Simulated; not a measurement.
**CAM-B3LYP/STO-3G run of CHP (methylidynephosphane)**

What is the electronic atomisation energy of CHP (methylidynephosphane) at CAM-B3LYP/STO-3G? 

The calculation is run with an electronic-structure code.

62 further runs of the same task are left out: 16 that didn't finish, 46 set aside as unsound or not needed.

**1. The system as given**

CHP has 3 atoms, charge 0, and is taken as a singlet. SMILES: `C#P`. The coordinates come from a GFN2-xTB relaxation.

Bond lengths: C1–P2 1.547 Å, C1–H3 1.056 Å. Angles: P2–C1–H3 179.7°.

**2. A single-point energy at CAM-B3LYP/STO-3G**

File in.yaml:

```yaml
crystal:
  periodic: [false, false, false]
  atoms:
    - {symbol: C, position_ang: [-0.137100, 0.059840, -0.066440]}
    - {symbol: P, position_ang: [1.149220, -0.512680, 0.574210]}
    - {symbol: H, position_ang: [-1.012120, 0.452840, -0.507770]}
basis:
  gaussian:
    orbitals: STO-3G
hamiltonian:
  xc: {name: CAM-B3LYP}
accuracy: high
```

Command:

```
$ dft run in.yaml --threads 1 --pin off --max-ram 2610MiB --events-out events.jsonl --progress --plain --runs-dir runs
```

Log:

```text
Warning: RAYON_NUM_THREADS=1 ignored (pool sized by the plan → 1); use --threads N
Functional definition: CAM-B3LYP
  name "CAM-B3LYP"
  parameter alpha = 0.19
  parameter beta = 0.46
  parameter omega = 0.33/bohr
  parameter ac = 0.81
  exchange = (1 - alpha - beta)*b88_x + beta*b88_x_sr(omega) + alpha*exact_x + beta*exact_x_lr(omega)
  correlation = (1 - ac)*vwn5_c + ac*lyp_c
243 factors; integrals over basis functions are off by at most 4.1e-9 eV
111 factors; integrals over basis functions are off by at most 1.2e-9 eV
mean field evaluation 1: about -10219.7355 eV, gradient 1.4e1 eV
mean field evaluation 2: about -10217.7837 eV, gradient 3.0e1 eV
mean field evaluation 4: about -10220.2959 eV, gradient 9.2e-2 eV
mean field evaluation 8: about -10220.2545 eV, gradient 1.8e-4 eV
mean field evaluation 16: about -10220.2545 eV, gradient 7.0e-9 eV
mean field -10220.25448644 eV, -375.5874248394 hartree, gradient 7.0e-9 eV, S^2 0.000000; 0 other end points of the search recorded, 0 dependent functions left out
reference -10220.25449708 eV, -375.5874252303 hartree; 11, 11 occupied and 4, 4 virtual orbitals, 243 factors
Total energy: -10220.25449708 eV, -375.5874252303 hartree
```

Run time: 0.73 s. Hardware: 1 thread of Arm Neoverse V1, shared host.

**3. The C atom**

File input.yaml:

```yaml
basis:
  gaussian:
    orbitals: STO-3G
crystal:
  periodic: [false, false, false]
  atoms:
    - {symbol: C, position_ang: [0.000000, 0.000000, 0.000000]}
total_charge: 0
magnetization:
  spin_polarized: true
  initial_magnetization: 2
hamiltonian:
  xc: {name: CAM-B3LYP}
accuracy: high
```

Command:

```
$ dft run input.yaml --threads 1 --pin off --max-ram 2610MiB --events-out events.jsonl --progress --plain --runs-dir runs
```

Log:

```text
Warning: RAYON_NUM_THREADS=1 ignored (pool sized by the plan → 1); use --threads N
Functional definition: CAM-B3LYP
  name "CAM-B3LYP"
  parameter alpha = 0.19
  parameter beta = 0.46
  parameter omega = 0.33/bohr
  parameter ac = 0.81
  exchange = (1 - alpha - beta)*b88_x + beta*b88_x_sr(omega) + alpha*exact_x + beta*exact_x_lr(omega)
  correlation = (1 - ac)*vwn5_c + ac*lyp_c
15 factors; integrals over basis functions are off by at most 9.8e-10 eV
15 factors; integrals over basis functions are off by at most 3.6e-10 eV
mean field evaluation 1: about -1015.7381 eV, gradient 8.4e-13 eV
mean field evaluation 2: about -1015.7382 eV, gradient 4.1e-12 eV
mean field -1015.73822725 eV, -37.3276913595 hartree, gradient 0.0e0 eV, S^2 2.000000; 0 other end points of the search recorded, 0 dependent functions left out
reference -1015.73823360 eV, -37.3276915925 hartree; 4, 2 occupied and 1, 3 virtual orbitals, 15 factors
Total energy: -1015.73823360 eV, -37.3276915925 hartree
```

It took 0.22 s on 1 thread of Arm Neoverse V1, shared host.

**4. The H atom, same level**

File input.yaml:

```yaml
crystal:
  periodic: [false, false, false]
  atoms:
    - symbol: H
      position_ang: [0.000000, 0.000000, 0.000000]
basis:
  gaussian:
    orbitals: STO-3G
hamiltonian:
  xc: {name: CAM-B3LYP}
magnetization:
  spin_polarized: true
  initial_magnetization: 1
accuracy: high
```

Command:

```
$ dft run input.yaml --threads 1 --pin off --max-ram 2610MiB --events-out events.jsonl --progress --plain --runs-dir runs
```

Log:

```text
Warning: RAYON_NUM_THREADS=1 ignored (pool sized by the plan → 1); use --threads N
Functional definition: CAM-B3LYP
  name "CAM-B3LYP"
  parameter alpha = 0.19
  parameter beta = 0.46
  parameter omega = 0.33/bohr
  parameter ac = 0.81
  exchange = (1 - alpha - beta)*b88_x + beta*b88_x_sr(omega) + alpha*exact_x + beta*exact_x_lr(omega)
  correlation = (1 - ac)*vwn5_c + ac*lyp_c
1 factors; integrals over basis functions are off by at most 4.6e-10 eV
1 factors; integrals over basis functions are off by at most 3.0e-10 eV
mean field evaluation 1: about -12.5879 eV, gradient 0.0e0 eV
mean field evaluation 2: about -12.5879 eV, gradient 0.0e0 eV
mean field -12.58793461 eV, -0.4625980644 hartree, gradient 0.0e0 eV, S^2 0.750000; 0 other end points of the search recorded, 0 dependent functions left out
reference -12.58794100 eV, -0.4625982992 hartree; 1, 0 occupied and 0, 1 virtual orbitals, 1 factors
Total energy: -12.58794100 eV, -0.4625982992 hartree
```

It took 0.12 s on 1 thread of Arm Neoverse V1, shared host.

**5. The P atom at the same level**

File job.yaml:

```yaml
crystal:
  periodic: [false, false, false]
  atoms:
    - {symbol: P, position_ang: [0.000000, 0.000000, 0.000000]}
basis:
  gaussian: {orbitals: STO-3G}
magnetization: {spin_polarized: true, initial_magnetization: 3}
hamiltonian: {xc: {name: CAM-B3LYP}}
accuracy: high
```

Run the same way, it converges to -337.34452 Eh (log not shown).

**6. What came out**

At CAM-B3LYP/STO-3G:

| quantity | value |
| --- | --- |
| molecule: total energy | -375.58743 Eh |
| C atom: total energy | -37.32769 Eh |
| C atom: ⟨S²⟩ | 2.000 |
| H atom: total energy | -0.46260 Eh |
| H atom: ⟨S²⟩ | 0.750 |
| P atom: total energy | -337.34452 Eh |
| P atom: ⟨S²⟩ | 3.750 |
| electronic atomisation energy | 12.316 eV |

**Reading.** Taking the molecule apart into free atoms costs 12.32 eV (1188 kJ/mol), before zero-point energy and without spin-orbit coupling. In a minimal basis such a difference can be off by several eV, whatever the method.
